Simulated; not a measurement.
# Mg3SeO: from a guess to a relaxed structure, part 3 of 3

The task: take a trial cell of Mg3SeO to zero force and stress.

DFT PBE, scalar-relativistic, plane waves, PAW. The steps go on from the part before.

**6. Final relaxation**

The end of the coarse run is made exact in the group found at a tolerance of 0.06 Å and reduced to its primitive cell.

Contents of input.yaml:

```yaml
crystal:
  lattice:
    - [5.6185417738, 0.0, 0.0]
    - [-2.8092708869, 4.8657999083, 0.0]
    - [0.0, 0.0, 4.7152248971]
  atoms:
    - { symbol: Mg, position: [0.6531023903, 0.0, 0.5] }
    - { symbol: Mg, position: [0.0, 0.6531023903, 0.5] }
    - { symbol: Mg, position: [0.3468976097, 0.3468976097, 0.5] }
    - { symbol: Se, position: [0.0, 0.0, 0.0] }
    - { symbol: O, position: [0.0, 0.0, 0.5] }
basis:
  ecutwfc: 420
kpoints:
  mp_grid: { grid: [12, 12, 8] }
hamiltonian:
  xc: pbe
scf:
  occupations: { method: gaussian, width: 0.1 }
output:
  forces: true
  stress: true
  eigenvalues: true
relax:
  adjacent_minimum: "off"
  f_tol: 0.01
  max_steps: 80
  cell: { stress_tol: 0.05 }
```

Started as:

```console
> dft run input.yaml --threads 1 --pin off --max-ram 2560MiB --backend cpu --events-out ev --progress --plain --runs-dir out
```

Log:

```text
Warning: RAYON_NUM_THREADS=1 ignored (pool sized by the plan → 1); use --threads N
Engine: dft, x86_64-unknown-linux-gnu
Pseudopotentials: kind: paw
Pseudopotential: Mg, paw, valence charge 10, recommended cutoff 420 eV (normal), Mg.paw
Pseudopotential: Se, paw, valence charge 16, recommended cutoff 420 eV (normal), Se.paw
Pseudopotential: O, paw, valence charge 6, recommended cutoff 420 eV (normal), O.paw
Functional definition: PBE
  parameter kappa = 0.804
  parameter beta = 0.06672455060314922
  exchange = pbe_x(kappa = kappa, mu = beta*pi^2/3)
  correlation = pbe_c(beta = beta)
Crystal: 5 atoms, lattice volume = 128.908 Å³
Basis set: ecut = 420 eV, 2547 PW (Γ), exchange–correlation on 80×80×64 points (8 copies of the dense FFT grid, shifted against one another)
Bands: 32, of which v1, the nominal top of the filled ones, is band 26 counted from 1 (25 counted from 0)
Symmetry: 12 space group operations
Space group: P-62m (ITA 189), of the structure as read, at distance tolerance 5.1e-5 Å
k-points: 95 of 1152 (time reversal used)
Non-local potential: Mg, projectors of the file, l = 0: 3, l = 1: 2, l = 2: 1
Non-local potential: Se, projectors of the file, l = 0: 2, l = 1: 2, l = 2: 3, l = 3: 1
Non-local potential: O, projectors of the file, l = 0: 2, l = 1: 2, l = 2: 1
PAW form: soft (Blöchl's): semilocal exchange-correlation on the pseudo side does not see the compensation charge
PAW one-centre angular grid: Mg, 110 points (default); XC on 64 Gauss nodes
PAW one-centre angular grid: Se, 590 points (default); XC on 64 Gauss nodes
PAW one-centre angular grid: O, 110 points (default); XC on 64 Gauss nodes
Initial density: superposition of atomic densities (neutral atoms: chi_scale 0, normalization atom), corrected by the library's trained network
Initial wavefunctions: pseudopotential atomic-orbital guess
Functional: x = pbe(κ = 0.804, μ = 0.2195149727645171), c = pbe(β = 0.06672455060314922)
SCF iter   1: F=—  HF=-11808.240751 eV  |F-HF|=—  |Δ(HF+E_count)|=         —  Δρ=3.69e-3  dr2=4.56e-2  ethr=1.77e-3  ⟨swp⟩=6.0  Hψ=13541  notcnv=0
preconditioner: auto → LDOS  [metal: Δε(μ)=0.009 eV  Ē_g=7.483 eV  σ=0.100 eV  W_gap=0.05  n_scr=26 (ndim 8)  ℏωp=13.1 eV  f_vac=0.112  D(μ)=2.47/eV (n_scr^D=20)  β→1.0]
SCF iter   2: F=—  HF=-11808.231561 eV  |F-HF|=—  |Δ(HF+E_count)|=   9.19e-3  Δρ=1.48e-3  dr2=2.04e-3  ethr=8.77e-5  ⟨swp⟩=2.1  Hψ=4364  notcnv=0  defer=1
SCF iter   3: F=—  HF=-11808.231710 eV  |F-HF|=—  |Δ(HF+E_count)|=   1.49e-4  Δρ=6.63e-4  dr2=1.52e-3  ethr=3.92e-6  ⟨swp⟩=2.0  Hψ=5088  notcnv=0  defer=1
SCF iter   4: F=—  HF=-11808.231309 eV  |F-HF|=—  |Δ(HF+E_count)|=   4.01e-4  Δρ=1.70e-4  dr2=3.00e-5  ethr=2.92e-6  ⟨swp⟩=2.0  Hψ=5082  notcnv=0  defer=1
SCF iter   5: F=—  HF=-11808.231344 eV  |F-HF|=—  |Δ(HF+E_count)|=   3.48e-5  Δρ=6.60e-5  dr2=6.26e-6  ethr=5.76e-8  ⟨swp⟩=2.0  Hψ=5091  notcnv=0  defer=1
SCF iter   6: F=—  HF=-11808.231344 eV  |F-HF|=—  |Δ(HF+E_count)|=   3.09e-7  Δρ=1.81e-5  dr2=4.66e-7  ethr=1.20e-8  ⟨swp⟩=2.0  Hψ=5080  notcnv=0  defer=1
SCF iter   7: F=-11808.231344 eV  HF=-11808.231344 eV  |F-HF|=2.10e-9  |Δ(HF+E_count)|=   2.35e-8  Δρ=2.81e-6  dr2=6.39e-9  ethr=1.92e-10  ⟨swp⟩=8.7  Hψ=12564  notcnv=0
SCF 1 converged in 7 iterations: F = -11808.231344 eV  dr2 = 6.39e-9
relax step   1: F+E_penalty+E_count = -11808.23134358 eV  Δ(F+E_penalty+E_count) = +0.000e0 eV  max|allowed force component| = 7.054e-2 eV/Å  Δτ_max = 0.0000 Å  P = +0.096 GPa  Ω = 128.908 Å³  (7 SCF iters, dr2 threshold 1.00e-7 eV, accepted)
Crystal: 5 atoms, lattice volume = 129.789 Å³
Basis set: ecut = 420 eV, 2571 PW (Γ), exchange–correlation on 80×80×64 points (8 copies of the dense FFT grid, shifted against one another)
Initial density: handed on by an earlier stage of this run
Initial wavefunctions: those handed on with the density
iter 1 solved again at ethr=1.54e-5 eV; its pass at ethr=3.10e-3 eV (dr2=7.99e-3 eV) is discarded
SCF iter   1: F=—  HF=-11808.237445 eV  |F-HF|=—  |Δ(HF+E_count)|=         —  Δρ=1.46e-3  dr2=7.97e-3  ethr=1.54e-5  ⟨swp⟩=1.5  Hψ=14009  notcnv=0
preconditioner: auto → LDOS  [metal: Δε(μ)=0.006 eV  Ē_g=7.431 eV  σ=0.100 eV  W_gap=0.03  n_scr=26 (ndim 8)  ℏωp=13.0 eV  f_vac=0.118  D(μ)=2.53/eV (n_scr^D=20)  β→1.0]
SCF iter   2: F=—  HF=-11808.236006 eV  |F-HF|=—  |Δ(HF+E_count)|=   1.44e-3  Δρ=4.08e-4  dr2=5.13e-4  ethr=1.53e-5  ⟨swp⟩=1.5  Hψ=3091  notcnv=0
SCF iter   3: F=—  HF=-11808.235973 eV  |F-HF|=—  |Δ(HF+E_count)|=   3.32e-5  Δρ=1.36e-4  dr2=2.57e-5  ethr=9.86e-7  ⟨swp⟩=2.7  Hψ=4536  notcnv=0
SCF iter   4: F=—  HF=-11808.236042 eV  |F-HF|=—  |Δ(HF+E_count)|=   6.88e-5  Δρ=4.29e-5  dr2=2.51e-6  ethr=4.93e-8  ⟨swp⟩=2.0  Hψ=5457  notcnv=0
SCF iter   5: F=-11808.236041 eV  HF=-11808.236041 eV  |F-HF|=5.81e-8  |Δ(HF+E_count)|=   4.45e-7  Δρ=1.19e-5  dr2=1.75e-7  ethr=9.62e-10  ⟨swp⟩=6.1  Hψ=12542  notcnv=0
SCF 2 converged in 5 iterations: F = -11808.236041 eV  dr2 = 1.75e-7
relax step   2: F+E_penalty+E_count = -11808.23604142 eV  Δ(F+E_penalty+E_count) = -4.698e-3 eV  max|allowed force component| = 9.069e-2 eV/Å  Δτ_max = 0.0009 Å  P = -0.064 GPa  Ω = 129.789 Å³  energy of the carried Pulay correction = -5.106e-4 eV  (5 SCF iters, dr2 threshold 5.00e-7 eV, accepted)
Crystal: 5 atoms, lattice volume = 131.416 Å³
Basis set: ecut = 420 eV, 2573 PW (Γ), exchange–correlation on 80×80×64 points (8 copies of the dense FFT grid, shifted against one another)
iter 1 solved again at ethr=1.14e-4 eV; its pass at ethr=3.10e-3 eV (dr2=5.95e-2 eV) is discarded
SCF iter   1: F=—  HF=-11808.247788 eV  |F-HF|=—  |Δ(HF+E_count)|=         —  Δρ=4.81e-3  dr2=5.93e-2  ethr=1.14e-4  ⟨swp⟩=2.0  Hψ=15592  notcnv=0
preconditioner: auto → LDOS  [metal: Δε(μ)=0.042 eV  Ē_g=7.462 eV  σ=0.100 eV  W_gap=0.23  n_scr=26 (ndim 8)  ℏωp=13.0 eV  f_vac=0.130  D(μ)=2.34/eV (n_scr^D=8)  β→1.0]
SCF iter   2: F=—  HF=-11808.236516 eV  |F-HF|=—  |Δ(HF+E_count)|=   1.13e-2  Δρ=1.56e-3  dr2=2.93e-3  ethr=1.14e-4  ⟨swp⟩=2.0  Hψ=4018  notcnv=0
SCF iter   3: F=—  HF=-11808.236507 eV  |F-HF|=—  |Δ(HF+E_count)|=   8.95e-6  Δρ=7.22e-4  dr2=6.49e-4  ethr=5.63e-6  ⟨swp⟩=2.0  Hψ=3911  notcnv=0
SCF iter   4: F=—  HF=-11808.236398 eV  |F-HF|=—  |Δ(HF+E_count)|=   1.08e-4  Δρ=1.76e-4  dr2=4.04e-5  ethr=1.25e-6  ⟨swp⟩=2.0  Hψ=3837  notcnv=0
SCF iter   5: F=—  HF=-11808.236518 eV  |F-HF|=—  |Δ(HF+E_count)|=   1.20e-4  Δρ=5.77e-5  dr2=8.61e-6  ethr=7.76e-8  ⟨swp⟩=2.0  Hψ=5207  notcnv=0
SCF iter   6: F=—  HF=-11808.236515 eV  |F-HF|=—  |Δ(HF+E_count)|=   3.10e-6  Δρ=2.12e-5  dr2=5.16e-7  ethr=1.66e-8  ⟨swp⟩=2.0  Hψ=5216  notcnv=0
SCF iter   7: F=-11808.236515 eV  HF=-11808.236515 eV  |F-HF|=2.36e-9  |Δ(HF+E_count)|=   2.09e-7  Δρ=4.43e-6  dr2=2.04e-8  ethr=9.62e-10  ⟨swp⟩=5.4  Hψ=11464  notcnv=0
SCF 3 converged in 7 iterations: F = -11808.236515 eV  dr2 = 2.04e-8
relax step   3: F+E_penalty+E_count = -11808.23651525 eV  Δ(F+E_penalty+E_count) = -4.738e-4 eV  max|allowed force component| = 1.080e-1 eV/Å  Δτ_max = 0.0238 Å  P = +0.145 GPa  Ω = 131.416 Å³  energy of the carried Pulay correction = -1.444e-3 eV  (7 SCF iters, dr2 threshold 5.00e-7 eV, accepted)
Crystal: 5 atoms, lattice volume = 130.682 Å³
iter 1 solved again at ethr=2.20e-5 eV; its pass at ethr=3.10e-3 eV (dr2=1.14e-2 eV) is discarded
SCF iter   1: F=—  HF=-11808.240517 eV  |F-HF|=—  |Δ(HF+E_count)|=         —  Δρ=2.28e-3  dr2=1.17e-2  ethr=2.20e-5  ⟨swp⟩=1.7  Hψ=11825  notcnv=0
preconditioner: auto → LDOS  [metal: Δε(μ)=0.015 eV  Ē_g=7.356 eV  σ=0.100 eV  W_gap=0.09  n_scr=26 (ndim 8)  ℏωp=13.0 eV  f_vac=0.125  D(μ)=2.54/eV (n_scr^D=20)  β→1.0]
SCF iter   2: F=—  HF=-11808.238421 eV  |F-HF|=—  |Δ(HF+E_count)|=   2.10e-3  Δρ=5.92e-4  dr2=3.79e-4  ethr=2.20e-5  ⟨swp⟩=2.0  Hψ=3458  notcnv=0
SCF iter   3: F=—  HF=-11808.238633 eV  |F-HF|=—  |Δ(HF+E_count)|=   2.12e-4  Δρ=2.67e-4  dr2=1.14e-4  ethr=7.28e-7  ⟨swp⟩=2.0  Hψ=3857  notcnv=0
SCF iter   4: F=—  HF=-11808.238613 eV  |F-HF|=—  |Δ(HF+E_count)|=   2.00e-5  Δρ=5.08e-5  dr2=2.57e-6  ethr=2.20e-7  ⟨swp⟩=2.0  Hψ=3866  notcnv=0
SCF iter   5: F=-11808.238612 eV  HF=-11808.238613 eV  |F-HF|=4.02e-7  |Δ(HF+E_count)|=   5.43e-7  Δρ=1.20e-5  dr2=3.79e-7  ethr=9.62e-10  ⟨swp⟩=6.3  Hψ=13606  notcnv=0
SCF 4 converged in 5 iterations: F = -11808.238612 eV  dr2 = 3.79e-7
relax step   4: F+E_penalty+E_count = -11808.23861217 eV  Δ(F+E_penalty+E_count) = -2.097e-3 eV  max|allowed force component| = 2.885e-3 eV/Å  Δτ_max = 0.0132 Å  P = +0.027 GPa  Ω = 130.682 Å³  energy of the carried Pulay correction = -1.024e-3 eV  (5 SCF iters, dr2 threshold 5.00e-7 eV, accepted)
Basis set: ecut = 420 eV, 2573 PW (Γ), exchange–correlation on 80×80×72 points (8 copies of the dense FFT grid, shifted against one another)
Initial wavefunctions: pseudopotential atomic-orbital guess (no wavefunctions were taken with the density)
iter 1 solved again at ethr=1.23e-8 eV; its pass at ethr=3.10e-3 eV (dr2=6.37e-6 eV) is discarded
SCF iter   1: F=—  HF=-11808.238279 eV  |F-HF|=—  |Δ(HF+E_count)|=         —  Δρ=1.92e-4  dr2=2.61e-6  ethr=1.23e-8  ⟨swp⟩=3.5  Hψ=21606  notcnv=0
preconditioner: auto → LDOS  [metal: Δε(μ)=0.032 eV  Ē_g=7.387 eV  σ=0.100 eV  W_gap=0.17  n_scr=26 (ndim 8)  ℏωp=13.0 eV  f_vac=0.122  D(μ)=2.58/eV (n_scr^D=20)  β→1.0]
SCF iter   2: F=—  HF=-11808.239751 eV  |F-HF|=—  |Δ(HF+E_count)|=   1.47e-3  Δρ=2.72e-5  dr2=8.41e-7  ethr=5.01e-9  ⟨swp⟩=2.3  Hψ=5270  notcnv=0
SCF iter   3: F=—  HF=-11808.239750 eV  |F-HF|=—  |Δ(HF+E_count)|=   1.26e-6  Δρ=7.42e-6  dr2=9.92e-8  ethr=1.62e-9  ⟨swp⟩=2.0  Hψ=5136  notcnv=0
SCF iter   4: F=—  HF=-11808.239751 eV  |F-HF|=—  |Δ(HF+E_count)|=   1.17e-6  Δρ=1.82e-6  dr2=4.86e-9  ethr=1.91e-10  ⟨swp⟩=2.0  Hψ=5230  notcnv=0
SCF iter   5: F=—  HF=-11808.239751 eV  |F-HF|=—  |Δ(HF+E_count)|=   5.70e-9  Δρ=9.77e-7  dr2=2.84e-9  ethr=9.34e-12  ⟨swp⟩=2.0  Hψ=5232  notcnv=0
SCF iter   6: F=-11808.239751 eV  HF=-11808.239751 eV  |F-HF|=5.09e-11  |Δ(HF+E_count)|=  5.17e-10  Δρ=1.63e-7  dr2=4.88e-11  ethr=1.00e-12  ⟨swp⟩=3.1  Hψ=13327  notcnv=0
SCF 5 converged in 6 iterations: F = -11808.239751 eV  dr2 = 4.88e-11
relax step   5: F+E_penalty+E_count = -11808.23975089 eV  Δ(F+E_penalty+E_count) = -1.139e-3 eV  max|allowed force component| = 2.922e-3 eV/Å  Δτ_max = 0.0000 Å  P = +0.042 GPa  Ω = 130.682 Å³  stress off target by 4.87e-2 GPa  SCF on the basis re-selected at this cell (its energy is not comparable with the rows above)  (6 SCF iters)
basis re-selected at this cell: Δ(F+E_penalty+E_count) = -1.139e-3 eV, ΔP = +0.015 GPa vs the last step (what re-selecting the basis moved, of the pressure what is left beyond the Pulay correction that the steps carried, after the strain that the cell walked since its last selection, with what the two solves' SCF thresholds leave and, on support functions, any second-order correction that the steps lacked; it is no measure of the basis error at this ecutwfc). The dense FFT grid was sized anew with the basis: this SCF ran on 40×40×36 points, the steps before it on 40×40×32, so part of this shift can come from that change (see relax.cell in the input reference). This SCF's stress stands 4.87e-2 GPa from its target on what of the cell is left free (relax.cell.stress_tol is 5.00e-2 GPa) and its largest allowed force component is 2.92e-3 eV/Å (relax.f_tol is 1.00e-2 eV/Å): within both
SCF converged after 6 iterations
Free energy (F): -11808.239751 eV
Harris-Foulkes:  -11808.239751 eV  (|F-HF|=5.09e-11)
Internal energy: -11808.226866 eV  (E = F + TS)
E sigma→0 (E₀):  -11808.233309 eV
Entropy (-TS):   -0.012885 eV (-2.577 meV/atom)
Fermi energy:    3.696166 eV
--- Per-component energies (eV) ---
  E_band       = -1601.814344
  E_kinetic    = 517.859381
  E_local      = -9195.371226  (includes V_loc(G=0)·N_el)
  E_nonlocal   = -259.977598
  E_hartree    = 3769.875254
  E_xc         = -262.358570
  E_vxc        = -301.052196  (∫ρ·V_xc dr)
  E_paw        = -2947.500328  (= ΣΔE_a)
  E_vpaw       = 96.974886  (= ΣTr[D̂ρ^β])
  E_aug_tail   = 0.001770  (compensation charges beyond the density's cutoff)
  E_ewald      = -3430.755549
  E_smearing   = -0.012885  (= −TS)
  E_closure    = 0.000000  (closes the sum)
  Σ components = -11808.239751   (vs F -11808.239751, Δ=0.00e0)
--- Forces (eV/Å), atoms counted from 1 ---
  atom   1  Mg     0.00292193     0.00000000     0.00000000
  atom   2  Mg    -0.00146096     0.00253046     0.00000000
  atom   3  Mg    -0.00146096    -0.00253046     0.00000000
  atom   4  Se    -0.00000000    -0.00000000     0.00000000
  atom   5  O      0.00000000    -0.00000000     0.00000000
  max |Σ_I F_I| component: 1.18e-16 eV/Å
--- Stress (GPa, compression-positive) ---
        0.048661      -0.000000       0.000000
       -0.000000       0.048661       0.000000
        0.000000       0.000000       0.028987
  P = ⅓ Tr σ = 0.0421 GPa (0.421 kbar)
--- Band table (eV; the first three rows and the last of 95) ---
  k-point 0: bands = ["-72.0216", "-72.0196", "-72.0196", "-43.6588", "-43.5831", "-43.5831", "-43.3406", "-43.3406", "-38.8252", "-38.8223", "-38.8223", "-38.7906", "-38.7806", "-38.7806", "-38.7344", "-38.7227", "-38.7227", "-15.1779", "-7.9349", "-2.4443", "-1.3507", "-1.3507", "0.5304", "2.6572", "2.6572", "5.0645", "5.4617", "5.4617", "5.6322", "7.9985", "8.6578", "9.8445"]
  k-point 1: bands = ["-72.0216", "-72.0196", "-72.0196", "-43.6588", "-43.5831", "-43.5831", "-43.3406", "-43.3406", "-38.8253", "-38.8223", "-38.8223", "-38.7906", "-38.7806", "-38.7806", "-38.7344", "-38.7227", "-38.7227", "-15.1663", "-8.0581", "-2.1439", "-1.3161", "-1.3161", "0.5877", "2.5618", "2.5618", "5.1125", "5.2502", "5.5348", "5.5348", "7.1145", "9.3235", "9.3235"]
  k-point 2: bands = ["-72.0216", "-72.0196", "-72.0196", "-43.6588", "-43.5831", "-43.5831", "-43.3406", "-43.3406", "-38.8253", "-38.8223", "-38.8223", "-38.7906", "-38.7806", "-38.7806", "-38.7344", "-38.7227", "-38.7227", "-15.1379", "-8.3268", "-1.3620", "-1.2273", "-1.2273", "0.7294", "2.3319", "2.3319", "4.4596", "5.2382", "5.7381", "5.7381", "5.9440", "8.9706", "8.9706"]
  k-point 94: bands = ["-72.0203", "-72.0203", "-72.0201", "-43.6588", "-43.5831", "-43.5831", "-43.3406", "-43.3406", "-38.8234", "-38.8234", "-38.8231", "-38.7867", "-38.7867", "-38.7772", "-38.7363", "-38.7223", "-38.7223", "-15.0890", "-8.6359", "-1.3364", "-1.3364", "0.5417", "1.5235", "1.5235", "2.2688", "2.8053", "2.8053", "5.9505", "6.9655", "6.9655", "8.2969", "9.0344"]
--- Relaxed structure (4 steps of the walk, 4 accepted, 1 SCFs on fresh bases) ---
  F+E_penalty+E_count = -11808.23975089 eV   max|allowed force component| = 2.922e-3 eV/Å   (the final SCF, on the basis selected at the relaxed cell)
  cell:  # Å, volume = 130.6820 Å³
    - [5.605817027470149, 0.0, 0.0]
    - [-2.8029085137350744, 4.854779954756517, 0.0]
    - [0.0, 0.0, 4.801834996483772]
  atoms:
    - { symbol: Mg, position: [0.6551456287388299, 2.852108197892031e-19, 0.5] }
    - { symbol: Mg, position: [-1.1102230246251565e-16, 0.6551456287388296, 0.5] }
    - { symbol: Mg, position: [0.34485437126117036, 0.34485437126117036, 0.5] }
    - { symbol: Se, position: [1.0401168874278433e-19, 2.852108197892031e-19, 0.0] }
    - { symbol: O, position: [1.0401168874278346e-19, 2.8521081978920284e-19, 0.5] }
```

It took 5.1 min on 1 thread of Intel Xeon at 2.50GHz (Skylake/Cascade Lake), shared host; peak memory 0.6 GiB.

Relaxation path:

```
step  energy from step 1 (eV/cell)  largest force component (eV/Å)  pressure (GPa)  volume (Å³)
   1                        0.0000                          0.0705            0.10       128.91
   2                       -0.0047                          0.0907           -0.06       129.79
   3                       -0.0052                          0.1080            0.14       131.42
   4                       -0.0073                          0.0029            0.03       130.68
   5                       -0.0084                          0.0029            0.04       130.68
```

Step 1 is the start. Step 5 repeats the geometry before it on a plane-wave basis chosen anew for that cell, so its energy need not be comparable with the rows above.

|  | before | after | change |
| --- | --- | --- | --- |
| a (Å) | 5.619 | 5.606 | -0.2 % |
| b (Å) | 5.619 | 5.606 | -0.2 % |
| c (Å) | 4.715 | 4.802 | +1.8 % |
| volume (Å³/atom) | 25.78 | 26.14 | +1.4 % |
| shortest distance (Å) | 1.949 | 1.933 | -0.8 % |
| space group (0.01 Å) | P-62m | P-62m | same |

The run keeps the 12 symmetry operations of the start, so it could not have lowered the symmetry.

**7. Results**

This closing draws on all 3 parts. Changes of volume or cell count from the first structure of part 1.

| quantity | value |
| --- | --- |
| symmetry at the end (tolerance 0.05 Å) | space group P-62m (No. 189) |
| conventional cell | a = 5.606 Å, b = 5.606 Å, c = 4.802 Å, α = 90.00°, β = 90.00°, γ = 120.00° |
| volume | 26.14 Å³/atom |
| energy over the elements (uncorrected; H, N, O, F and Cl as molecules) | -0.56 eV/atom |
| gap on the mesh | none (metal) |

In words: The space group P-62m (No. 189) is kept, and the volume per atom grows by 46.4 % from the first guess. It lies below the elements, which doesn't yet make it stable: competing phases were not computed in this session. No finished test with a distortion of lower symmetry is shown, so the end may be a saddle point. Some metallic runs here have no spin polarisation while others do; where cell and settings agree, the difference is what magnetism gains. Other magnetic orders were not searched.
